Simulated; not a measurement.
**ReS: magnetic order and moments**

Aim, for ReS: find which magnetic order is lowest, then follow the energy without spin against volume.

Computed with an electronic-structure code (DFT PBEsol, scalar-relativistic, plane waves, PAW, unless a step's input says otherwise).

2 further runs of the same task are left out: 2 set aside as unsound or not needed. Runs told in other sessions of the task aren't counted.

### Step 1. The structure to begin with

The structure is cubic, space group Fm-3m (No. 225). The conventional cell has a = 4.866 Å, b = 4.866 Å, c = 4.866 Å, α = 90.00°, β = 90.00°, γ = 90.00°. Re (site symmetry m-3m) is surrounded by 6 S at 2.43 Å. S (site symmetry m-3m) is surrounded by 6 Re at 2.43 Å.

Structure file:

```cif
data_structure
_symmetry_space_group_name_H-M 'Fm-3m'
_symmetry_Int_Tables_number 225
_cell_length_a 4.8662
_cell_length_b 4.8662
_cell_length_c 4.8662
_cell_angle_alpha 90.000
_cell_angle_beta 90.000
_cell_angle_gamma 90.000
_cell_volume 115.23
loop_
_atom_site_label
_atom_site_type_symbol
_atom_site_symmetry_multiplicity
_atom_site_Wyckoff_symbol
_atom_site_fract_x
_atom_site_fract_y
_atom_site_fract_z
_atom_site_occupancy
Re1 Re 4 a 0.00000 0.00000 0.00000 1
S1 S 4 b 0.50000 0.00000 0.00000 1
```

It is the result of an earlier relaxation at this level (volume 14.40 Å³/atom; gap on the mesh: none (metal)).

The structure is invented: a known structure type filled with these elements, not a reported compound.

### Step 2. Start: large parallel starting moments

File input.yaml:

```yaml
crystal:
  lattice:
    - [0.0, 2.4331075942, 2.4331075942]
    - [2.4331075942, 0.0, 2.4331075942]
    - [2.4331075942, 2.4331075942, 0.0]
  atoms:
    - { symbol: Re, position: [0.0, 0.0, 0.0], spin: 3.5 }
    - { symbol: S, position: [0.5, 0.5, 0.5] }
basis:
  ecutwfc: 420
kpoints:
  mp_grid: { grid: [14, 14, 14] }
hamiltonian:
  xc: pbesol
scf:
  occupations: { method: gaussian, width: 0.1 }
  lower_state_search: "off"
output:
  forces: true
  stress: true
  eigenvalues: true
  populations: true
magnetization:
  spin_polarized: true
```

Command:

```bash
$ dft run input.yaml --threads 1 --pin off --max-ram 2560MiB --backend cpu --events-out ev --progress --plain --runs-dir out
```

Log (excerpt; [...] marks lines left out):

```text
Warning: RAYON_NUM_THREADS=1 ignored (pool sized by the plan → 1); use --threads N
[...]
Pseudopotentials: kind: paw
Pseudopotential: Re, paw, valence charge 15, recommended cutoff 420 eV (normal), Re.paw
Pseudopotential: S, paw, valence charge 6, recommended cutoff 420 eV (normal), S.paw
Functional definition: PBEsol
[...]
Crystal: 2 atoms, lattice volume = 28.808 Å³
Basis set: ecut = 420 eV, 537 PW (Γ), exchange–correlation on 48×48×48 points (8 copies of the dense FFT grid, shifted against one another)
Bands: 17, of which v1, the nominal top of the filled ones, is band 11 counted from 1 (10 counted from 0)
Symmetry: 48 space group operations
Space group: Fm-3m (ITA 225), of the structure as read, at distance tolerance 3.1e-5 Å
Magnetic group: BNS 225.116 (UNI 1618), of the structure as read, at distance tolerance 3.1e-5 Å
k-points: 104 of 2744
[...]
Starting moments: Σ|m| = 3.5 μB on 1 of 2 sites
[...]
SCF iter   1: F=—  HF=-11619.941054 eV  |F-HF|=—  |Δ(HF+E_count)|=         —  Δρ=4.48e-2 (↑4.48e-2 ↓3.79e-2)  dr2=8.95e-2  dr2_m=3.82e-1  M=2.129 μB ∫|m|=2.136 μB  β_m=0.30  ethr=4.25e-4  ⟨swp⟩=1.0  Hψ=24359  notcnv=0
[...]
spin=Collinear: Kerker preconditioning applied to the charge; magnetization (m = ρ↑ − ρ↓) channel mixes plain (no charge-response kernel on spin).
spin-set hold released at iteration 1 (the charge has settled, or the pull on large starting moments outlasts its swing): the magnetisation degrees of freedom join the quasi-Newton model from the next iteration; the mixer history was flushed
[...]
SCF iter  13: F=-11620.352593 eV  HF=-11620.352593 eV  |F-HF|=1.10e-9  |Δ(HF+E_count)|=   6.30e-9  Δρ=1.38e-6 (↑1.38e-6 ↓1.15e-6)  dr2=1.42e-9  dr2_m=8.77e-12  M=0.000 μB ∫|m|=0.000 μB  ethr=1.40e-10  ⟨swp⟩=1.9  Hψ=9287  notcnv=0
WARN: the starting moments were not kept: the SCF closed with an absolute magnetisation of 6.4e-5 μB, where they sum to 3.5 μB in size (1 site). That is at most 0.1 of that sum. Measured as dr2_m measures the in/out step, that magnetisation stands 1.0e-9 eV from none, at or under the [...]
SCF converged after 13 iterations
Magnetization: 0.0001 μB (10.5000 up, 10.5000 down)
Absolute magnetization: 0.0001 μB (∫|ρ↑−ρ↓|, with the PAW one-centre terms)
Spin contamination: 0.0000 ħ² per cell (⟨S²⟩ above its minimum at these occupations)
Per-site moments (μB) at R_I (Å): [(4.4796966279132144e-5, 1.0036568826075), (2.1014219099720013e-6, 1.0036568826075)]
Free energy (F): -11620.352593 eV
[...]
E sigma→0 (E₀):  -11620.344511 eV
Entropy (-TS):   -0.016164 eV (-8.082 meV/atom)
Fermi energy:    18.550077 eV
[...]
--- Forces (eV/Å), atoms counted from 1 ---
  atom   1  Re    -0.00000000     0.00000000     0.00000000
  atom   2  S      0.00000000    -0.00000000     0.00000000
[...]
--- Stress (GPa, compression-positive) ---
        0.011415       0.000000       0.000000
       -0.000000       0.011415      -0.000000
        0.000000      -0.000000       0.011415
  P = ⅓ Tr σ = 0.0114 GPa (0.114 kbar)
--- Band table (eV; the first three rows and the last of 208) ---
  k-point 0 ↑: bands = ["-61.6459", "-23.5705", "-23.5705", "-23.5705", "1.3182", "15.4967", "15.4967", "15.4967", "15.5127", "15.5127", "15.5127", "15.9389", "15.9389", "21.2803", "27.2198", "31.6061", "31.6061"]
[...]
--- Löwdin populations: 2 sites ---
  site symbol       q [e]    m [muB]
     0     Re     14.8149     0.0001
     1      S      5.9357     0.0000
  spilling = 0.011874 (of n_electrons = 21.000000)
```

It took 19 s on 1 thread of Intel Xeon at 2.50GHz (Skylake/Cascade Lake), shared host; peak memory 0.39 GiB.

Read-out: -5810.1723 eV/atom at zero smearing, pressure 0.01 GPa and no gap on the mesh. The moments have vanished. The log warns that the starting moments were lost.

### Step 3. Start: antiferromagnetic, doubled cell, propagation vector (0, 0, 1/2)

File input.yaml:

```yaml
crystal:
  lattice:
    - [0.0, 2.4331075942, 2.4331075942]
    - [2.4331075942, 0.0, 2.4331075942]
    - [4.8662151885, 4.8662151885, 0.0]
  atoms:
    - { symbol: Re, position: [0.0, 1.0, 1.0], spin: 2.0 }
    - { symbol: S, position: [0.5, 0.5, 0.25] }
    - { symbol: Re, position: [0.0, 1.0, 0.5], spin: -2.0 }
    - { symbol: S, position: [0.5, 0.5, 0.75] }
basis:
  ecutwfc: 420
kpoints:
  mp_grid: { grid: [14, 14, 7] }
hamiltonian:
  xc: pbesol
scf:
  occupations: { method: gaussian, width: 0.1 }
  lower_state_search: "off"
output:
  forces: true
  stress: true
  eigenvalues: true
  populations: true
magnetization:
  spin_polarized: true
```

Command:

```bash
$ dft run input.yaml --threads 1 --pin off --max-ram 2560MiB --backend cpu --events-out ev --progress --plain --runs-dir out
```

Log (excerpt; [...] marks lines left out):

```text
Warning: RAYON_NUM_THREADS=1 ignored (pool sized by the plan → 1); use --threads N
[...]
[... 4 set-up lines as earlier in the session ...]
[...]
Crystal: 4 atoms, lattice volume = 57.616 Å³
Basis set: ecut = 420 eV, 1105 PW (Γ), exchange–correlation on 48×48×96 points (8 copies of the dense FFT grid, shifted against one another)
Bands: 28, of which v1, the nominal top of the filled ones, is band 21 counted from 1 (20 counted from 0)
Symmetry: 12 space group operations
Space group: R-3m (ITA 166), of the structure as read, at distance tolerance 3.9e-5 Å
Magnetic group: BNS 166.102 (UNI 1332), of the structure as read, at distance tolerance 3.9e-5 Å
k-points: 144 of 1372
[...]
Starting moments: Σ|m| = 4 μB on 2 of 4 sites
Starting magnetic order: antiferromagnet; a translation exchanges its spin sublattices: spin-degenerate at every k-point
[...]
WARN: the starting moments were not kept: the SCF closed with an absolute magnetisation of 1.3e-5 μB, where they sum to 4 μB in size (2 sites). That is at most 0.1 of that sum. Measured as dr2_m measures the in/out step, that magnetisation stands 2.8e-11 eV from none, at or under the [...]
Per-site moments (μB) at R_I (Å): [(-4.456935937193921e-6, 1.003656882614375), (-4.856325507943081e-24, 1.003656882614375), (4.456935937193921e-6, 1.003656882614375), (5.822393186611816e-23, 1.003656882614375)]
Free energy (F): -23240.705186 eV
[...]
E sigma→0 (E₀):  -23240.689021 eV
Entropy (-TS):   -0.032329 eV (-8.082 meV/atom)
Fermi energy:    18.550064 eV
[...]
--- Forces (eV/Å), atoms counted from 1 ---
  atom   1  Re     0.00000000     0.00000000     0.00000000
  atom   2  S     -0.00000000    -0.00000000     0.00000000
  atom   3  Re     0.00000000     0.00000000     0.00000000
  atom   4  S      0.00000000     0.00000000    -0.00000000
[...]
--- Stress (GPa, compression-positive) ---
        0.011431       0.000022      -0.000022
        0.000022       0.011431      -0.000022
       -0.000022      -0.000022       0.011431
  P = ⅓ Tr σ = 0.0114 GPa (0.114 kbar)
--- Band table (eV; the first three rows and the last of 288) ---
[...]
--- Löwdin populations: 4 sites ---
  site symbol       q [e]    m [muB]
     0     Re     14.8149    -0.0000
     1      S      5.9357     0.0000
     2     Re     14.8149     0.0000
     3      S      5.9357     0.0000
  spilling = 0.011874 (of n_electrons = 42.000000)
```

Run time: 50 s. Hardware: 1 thread of Intel Xeon at 2.50GHz (Skylake/Cascade Lake), shared host; peak memory 0.56 GiB.

Read-out: -5810.1723 eV/atom at zero smearing, pressure 0.01 GPa and no gap on the mesh. The moments have vanished. The log warns that the starting moments were lost.

### Step 4. Which state is lowest

All runs keep the base geometry. A propagation vector, in units of the reciprocal vectors, doubles the cell. Energies are extrapolated to zero smearing. The moments by site are integrated in spheres around the atoms, sized by the neighbour distance.

```
                                                          start                    ends  energy above the lowest (meV/atom)  site moments (μB)  gap on the mesh (eV)  pressure (GPa)  CPU time
                                                        no spin  non-magnetic (imposed)                                0.00               none                 metal             0.0      17 s
                                large parallel starting moments            non-magnetic                                0.00     none over 0.05                 metal             0.0      19 s
antiferromagnetic, doubled cell, propagation vector (0, 0, 1/2)            non-magnetic                                0.00     none over 0.05                 metal             0.0      50 s
```

### Step 5. V/V0 = 1.06, start: no spin polarisation

File input.yaml:

```yaml
crystal:
  lattice:
    - [0.0, 2.4808277014, 2.4808277014]
    - [2.4808277014, 0.0, 2.4808277014]
    - [2.4808277014, 2.4808277014, 0.0]
  atoms:
    - { symbol: Re, position: [0.0, 0.0, 0.0] }
    - { symbol: S, position: [0.5, 0.5, 0.5] }
basis:
  ecutwfc: 420
kpoints:
  mp_grid: { grid: [14, 14, 14] }
hamiltonian:
  xc: pbesol
scf:
  occupations: { method: gaussian, width: 0.1 }
  lower_state_search: "off"
output:
  forces: true
  stress: true
  eigenvalues: true
```

Command:

```bash
$ dft run input.yaml --threads 1 --pin off --max-ram 2560MiB --backend cpu --events-out ev --progress --plain --runs-dir out
```

Log (excerpt; [...] marks lines left out):

```text
Warning: RAYON_NUM_THREADS=1 ignored (pool sized by the plan → 1); use --threads N
[...]
[... 4 set-up lines as earlier in the session ...]
[...]
Crystal: 2 atoms, lattice volume = 30.537 Å³
Basis set: ecut = 420 eV, 609 PW (Γ), exchange–correlation on 48×48×48 points (8 copies of the dense FFT grid, shifted against one another)
Bands: 15, of which v1, the nominal top of the filled ones, is band 11 counted from 1 (10 counted from 0)
[... 2 set-up lines as earlier in the session ...]
k-points: 104 of 2744
[...]
SCF iter   1: F=—  HF=-11620.291477 eV  |F-HF|=—  |Δ(HF+E_count)|=         —  Δρ=7.39e-3  dr2=1.63e-2  ethr=1.77e-3  ⟨swp⟩=5.0  Hψ=8769  notcnv=0
[...]
SCF iter   6: F=-11620.288145 eV  HF=-11620.288145 eV  |F-HF|=4.78e-10  |Δ(HF+E_count)|=   3.20e-8  Δρ=3.59e-6  dr2=1.92e-9  ethr=4.76e-10  ⟨swp⟩=4.9  Hψ=6108  notcnv=0
[...]
SCF converged after 6 iterations
Free energy (F): -11620.288145 eV
[...]
E sigma→0 (E₀):  -11620.279285 eV
Entropy (-TS):   -0.017721 eV (-8.861 meV/atom)
Fermi energy:    17.245008 eV
[...]
--- Forces (eV/Å), atoms counted from 1 ---
  atom   1  Re    -0.00000000     0.00000000     0.00000000
  atom   2  S      0.00000000    -0.00000000    -0.00000000
[...]
--- Stress (GPa, compression-positive) ---
      -11.302037       0.000000      -0.000000
        0.000000     -11.302037       0.000000
       -0.000000      -0.000000     -11.302037
  P = ⅓ Tr σ = -11.3020 GPa (-113.020 kbar)
--- Band table (eV; the first three rows and the last of 104) ---
  k-point 0: bands = ["-62.9217", "-24.8257", "-24.8257", "-24.8257", "0.5103", "14.2716", "14.2716", "14.2716", "14.5136", "14.5136", "14.5136", "14.8848", "14.8848", "19.4460", "26.0358"]
[...]
```

Run time: 4.9 s. Hardware: 1 thread of Intel Xeon at 2.50GHz (Skylake/Cascade Lake), shared host; peak memory 0.35 GiB.

Result: -5810.1396 eV/atom at zero smearing, pressure -11.30 GPa and no gap on the mesh.

### Step 6. V/V0 = 1.12, start: no spin polarisation

Changes to input.yaml since step 5:

```diff
@@ -2,5 +2,5 @@
   lattice:
-    - [0.0, 2.4808277014, 2.4808277014]
-    - [2.4808277014, 0.0, 2.4808277014]
-    - [2.4808277014, 2.4808277014, 0.0]
+    - [0.0, 2.5267793665, 2.5267793665]
+    - [2.5267793665, 0.0, 2.5267793665]
+    - [2.5267793665, 2.5267793665, 0.0]
   atoms:
```

Command:

```bash
$ dft run input.yaml --threads 1 --pin off --max-ram 2560MiB --backend cpu --events-out ev --progress --plain --runs-dir out
```

Log (excerpt; [...] marks lines left out):

```text
Warning: RAYON_NUM_THREADS=1 ignored (pool sized by the plan → 1); use --threads N
[...]
[... 4 set-up lines as earlier in the session ...]
[...]
Crystal: 2 atoms, lattice volume = 32.265 Å³
Basis set: ecut = 420 eV, 609 PW (Γ), exchange–correlation on 48×48×48 points (8 copies of the dense FFT grid, shifted against one another)
Bands: 15, of which v1, the nominal top of the filled ones, is band 11 counted from 1 (10 counted from 0)
[... 1 set-up line as earlier in the session ...]
Space group: Fm-3m (ITA 225), of the structure as read, at distance tolerance 3.2e-5 Å
k-points: 104 of 2744
[...]
SCF iter   1: F=—  HF=-11620.125673 eV  |F-HF|=—  |Δ(HF+E_count)|=         —  Δρ=8.40e-3  dr2=2.21e-2  ethr=1.77e-3  ⟨swp⟩=5.0  Hψ=8729  notcnv=0
[...]
SCF iter   6: F=-11620.120773 eV  HF=-11620.120773 eV  |F-HF|=1.59e-9  |Δ(HF+E_count)|=   6.27e-8  Δρ=4.20e-6  dr2=2.19e-9  ethr=4.76e-10  ⟨swp⟩=5.0  Hψ=6142  notcnv=0
[...]
SCF converged after 6 iterations
Free energy (F): -11620.120773 eV
[...]
E sigma→0 (E₀):  -11620.111040 eV
Entropy (-TS):   -0.019466 eV (-9.733 meV/atom)
Fermi energy:    16.070269 eV
[...]
--- Forces (eV/Å), atoms counted from 1 ---
  atom   1  Re    -0.00000000     0.00000000     0.00000000
  atom   2  S      0.00000000    -0.00000000     0.00000000
[...]
--- Stress (GPa, compression-positive) ---
      -19.253580      -0.000000       0.000000
       -0.000000     -19.253580       0.000000
       -0.000000       0.000000     -19.253580
  P = ⅓ Tr σ = -19.2536 GPa (-192.536 kbar)
--- Band table (eV; the first three rows and the last of 104) ---
  k-point 0: bands = ["-64.0730", "-25.9594", "-25.9594", "-25.9594", "-0.2155", "13.1767", "13.1767", "13.1767", "13.6049", "13.6049", "13.6049", "13.9295", "13.9295", "17.8111", "24.9599"]
[...]
```

Wall time 5.7 s (1 thread of Intel Xeon at 2.50GHz (Skylake/Cascade Lake), shared host); peak memory 0.36 GiB.

Result: -5810.0555 eV/atom at zero smearing, pressure -19.25 GPa and no gap on the mesh.

### Step 7. V/V0 = 1.2, start: no spin polarisation

Changes to input.yaml since step 6:

```diff
@@ -2,5 +2,5 @@
   lattice:
-    - [0.0, 2.5267793665, 2.5267793665]
-    - [2.5267793665, 0.0, 2.5267793665]
-    - [2.5267793665, 2.5267793665, 0.0]
+    - [0.0, 2.5855626348, 2.5855626348]
+    - [2.5855626348, 0.0, 2.5855626348]
+    - [2.5855626348, 2.5855626348, 0.0]
   atoms:
```

Command:

```bash
$ dft run input.yaml --threads 1 --pin off --max-ram 2560MiB --backend cpu --events-out ev --progress --plain --runs-dir out
```

Log (excerpt; [...] marks lines left out):

```text
Warning: RAYON_NUM_THREADS=1 ignored (pool sized by the plan → 1); use --threads N
[...]
[... 4 set-up lines as earlier in the session ...]
[...]
Crystal: 2 atoms, lattice volume = 34.570 Å³
Basis set: ecut = 420 eV, 645 PW (Γ), exchange–correlation on 50×50×50 points (8 copies of the dense FFT grid, shifted against one another)
Bands: 15, of which v1, the nominal top of the filled ones, is band 11 counted from 1 (10 counted from 0)
[... 1 set-up line as earlier in the session ...]
Space group: Fm-3m (ITA 225), of the structure as read, at distance tolerance 3.3e-5 Å
k-points: 104 of 2744
[...]
SCF iter   1: F=—  HF=-11619.796304 eV  |F-HF|=—  |Δ(HF+E_count)|=         —  Δρ=9.40e-3  dr2=2.89e-2  ethr=1.77e-3  ⟨swp⟩=5.0  Hψ=8602  notcnv=0
[...]
SCF iter   6: F=-11619.789784 eV  HF=-11619.789784 eV  |F-HF|=2.06e-9  |Δ(HF+E_count)|=   1.20e-7  Δρ=5.13e-6  dr2=4.04e-9  ethr=4.76e-10  ⟨swp⟩=5.0  Hψ=6292  notcnv=0
[...]
SCF converged after 6 iterations
Free energy (F): -11619.789784 eV
[...]
E sigma→0 (E₀):  -11619.778750 eV
Entropy (-TS):   -0.022068 eV (-11.034 meV/atom)
Fermi energy:    14.674237 eV
[...]
--- Forces (eV/Å), atoms counted from 1 ---
  atom   1  Re    -0.00000000     0.00000000    -0.00000000
  atom   2  S      0.00000000    -0.00000000    -0.00000000
[...]
--- Stress (GPa, compression-positive) ---
      -26.183512      -0.000000      -0.000000
       -0.000000     -26.183512      -0.000000
        0.000000      -0.000000     -26.183512
  P = ⅓ Tr σ = -26.1835 GPa (-261.835 kbar)
--- Band table (eV; the first three rows and the last of 104) ---
  k-point 0: bands = ["-65.4437", "-27.3115", "-27.3115", "-27.3115", "-1.0776", "11.8866", "11.8866", "11.8866", "12.5128", "12.5128", "12.5128", "12.7858", "12.7858", "15.8933", "23.6684"]
[...]
```

It took 4.5 s on 1 thread of Intel Xeon at 2.50GHz (Skylake/Cascade Lake), shared host; peak memory 0.36 GiB.

Read-out: -5809.8894 eV/atom at zero smearing, pressure -26.18 GPa and no gap on the mesh.

### Step 8. V/V0 = 1.3, start: no spin polarisation

Changes to input.yaml since step 7:

```diff
@@ -2,5 +2,5 @@
   lattice:
-    - [0.0, 2.5855626348, 2.5855626348]
-    - [2.5855626348, 0.0, 2.5855626348]
-    - [2.5855626348, 2.5855626348, 0.0]
+    - [0.0, 2.6554763121, 2.6554763121]
+    - [2.6554763121, 0.0, 2.6554763121]
+    - [2.6554763121, 2.6554763121, 0.0]
   atoms:
```

Command:

```bash
$ dft run input.yaml --threads 1 --pin off --max-ram 2560MiB --backend cpu --events-out ev --progress --plain --runs-dir out
```

Log (excerpt; [...] marks lines left out):

```text
Warning: RAYON_NUM_THREADS=1 ignored (pool sized by the plan → 1); use --threads N
[...]
[... 4 set-up lines as earlier in the session ...]
[...]
Crystal: 2 atoms, lattice volume = 37.450 Å³
Basis set: ecut = 420 eV, 725 PW (Γ), exchange–correlation on 54×54×54 points (8 copies of the dense FFT grid, shifted against one another)
Bands: 15, of which v1, the nominal top of the filled ones, is band 11 counted from 1 (10 counted from 0)
[... 2 set-up lines as earlier in the session ...]
k-points: 104 of 2744
[...]
SCF iter   1: F=—  HF=-11619.278659 eV  |F-HF|=—  |Δ(HF+E_count)|=         —  Δρ=9.63e-3  dr2=3.27e-2  ethr=1.77e-3  ⟨swp⟩=5.0  Hψ=8448  notcnv=0
[...]
SCF iter   6: F=-11619.271275 eV  HF=-11619.271275 eV  |F-HF|=5.19e-9  |Δ(HF+E_count)|=   2.35e-7  Δρ=6.73e-6  dr2=7.45e-9  ethr=4.76e-10  ⟨swp⟩=5.1  Hψ=6424  notcnv=0
[...]
SCF converged after 6 iterations
Free energy (F): -11619.271275 eV
[...]
E sigma→0 (E₀):  -11619.258360 eV
Entropy (-TS):   -0.025831 eV (-12.915 meV/atom)
Fermi energy:    13.153580 eV
[...]
--- Forces (eV/Å), atoms counted from 1 ---
  atom   1  Re    -0.00000000     0.00000000    -0.00000000
  atom   2  S      0.00000000    -0.00000000     0.00000000
[...]
--- Stress (GPa, compression-positive) ---
      -30.914568      -0.000000      -0.000000
       -0.000000     -30.914568       0.000000
       -0.000000      -0.000000     -30.914568
  P = ⅓ Tr σ = -30.9146 GPa (-309.146 kbar)
--- Band table (eV; the first three rows and the last of 104) ---
  k-point 0: bands = ["-66.9393", "-28.7895", "-28.7895", "-28.7895", "-2.0172", "10.4981", "10.4981", "10.4981", "11.3070", "11.3070", "11.3070", "11.5290", "11.5290", "13.8440", "22.2460"]
[...]
```

It took 5.3 s on 1 thread of Intel Xeon at 2.50GHz (Skylake/Cascade Lake), shared host; peak memory 0.36 GiB.

Result: -5809.6292 eV/atom at zero smearing, pressure -30.91 GPa and no gap on the mesh.

### Step 9. The sweep of the volume side by side

The cell is scaled evenly at fixed fractional positions; V0 is the volume of the base cell. Start: no spin polarisation.

```
V/V0  energy above the lowest (meV/atom)  pressure (GPa)
1.06                                0.00           -11.3
1.12                                84.1           -19.3
1.20                                 250           -26.2
1.30                                 510           -30.9
```

### Step 10. What came out

```
                                  quantity                                      value
                            magnetic state  non-magnetic from all starts in the table
lowest point, start “no spin polarisation”                                V/V0 = 1.06
```

**Reading.** All starts in the table end without moments: as far as tried, the cell is non-magnetic at this level. For the start “no spin polarisation” the lowest point lies at V/V0 = 1.06, the smallest volume tried; all points are expanded cells, and the minimum lies below them. Spin-orbit coupling is left out for Re. A spin-polarised run here lost its starting moments, which speaks against magnetism, though one start doesn't rule it out.
